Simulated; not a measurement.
# Co3Si6HF: the cost of one run

Method: DFT PBE+D3(BJ), scalar-relativistic, plane waves, PAW.

**1. Starting point**

The structure is triclinic, space group P1 (No. 1). The conventional cell has a = 3.794 Å, b = 3.794 Å, c = 29.596 Å, α = 90.00°, β = 90.00°, γ = 90.00°. Si (site symmetry 1) has 2 Co at 2.32 Å as nearest neighbours. Around Co (site symmetry 1) lie 8 Si at 2.32 Å. Si (site symmetry 1) is surrounded by 4 Co at 2.32 Å. Only part of the 11 independent sites is listed.

Structure file:

```
CELL_PARAMETERS angstrom
3.79363 0.00000 0.00000
0.00000 3.79363 0.00000
0.00000 0.00000 29.59625
ATOMIC_POSITIONS crystal
Si 0.50000 0.00000 0.33788
Si 0.00000 0.50000 0.33788
Co 0.50000 0.50000 0.38320
Si 0.00000 0.50000 0.42852
Si 0.50000 0.00000 0.42852
Co 0.00000 0.00000 0.47384
Si 0.50000 0.00000 0.51915
Si 0.00000 0.50000 0.51915
Co 0.50000 0.50000 0.56447
F 0.50000 0.50000 0.64354
H 0.30321 0.51892 0.66212
```

Slab cut from the bulk at the bulk's listed lattice constants, lower half held.

**2. Relaxing the atoms**

Contents of input.yaml:

```yaml
crystal:
  lattice:
    - [3.79362788, 0.0, 0.0]
    - [0.0, 3.79362788, 0.0]
    - [0.0, 0.0, 29.5962501704]
  atoms:
    - { symbol: Si, position: [0.5, 0.0, 0.3378806417] }
    - { symbol: Si, position: [0.0, 0.5, 0.3378806417] }
    - { symbol: Co, position: [0.5, 0.5, 0.3831988889], spin: 3.0 }
    - { symbol: Si, position: [0.0, 0.5, 0.4285171278] }
    - { symbol: Si, position: [0.5, 0.0, 0.4285171278] }
    - { symbol: Co, position: [0.0, 0.0, 0.4738353667], spin: 3.0 }
    - { symbol: Si, position: [0.5, 0.0, 0.5191536056] }
    - { symbol: Si, position: [0.0, 0.5, 0.5191536056] }
    - { symbol: Co, position: [0.5, 0.5, 0.5644718528], spin: 3.0 }
    - { symbol: F, position: [0.5, 0.5, 0.643535923] }
    - { symbol: H, position: [0.3032071771, 0.5189169416, 0.6621193583] }
basis:
  ecutwfc: 600.0
  fft_grid_basis: typed
kpoints:
  mp_grid: { grid: [7, 7, 1] }
hamiltonian:
  xc: pbe
  dispersion: d3bj
  pseudopotentials: { kind: paw }
scf:
  occupations: { method: gaussian, width: 0.1 }
output:
  forces: true
  eigenvalues: true
  populations: true
efield:
  axis: 3
  dipole_correction: true
  ramp_width: 0.04
magnetization:
  spin_polarized: true
relax:
  adjacent_minimum: "off"
  f_tol: 0.04
  max_steps: 40
  constraints: [{ sites: [0, 1, 2, 3, 4] }]
```

Launch:

```bash
$ dft run input.yaml --threads 4 --pin off --max-ram 8847MiB --backend cpu --events-out ev --progress --plain --runs-dir out
```

What time and memory should one allow on 4 threads of Arm Neoverse V2, shared host?

About 18 min, with a peak of 2.3 GiB.
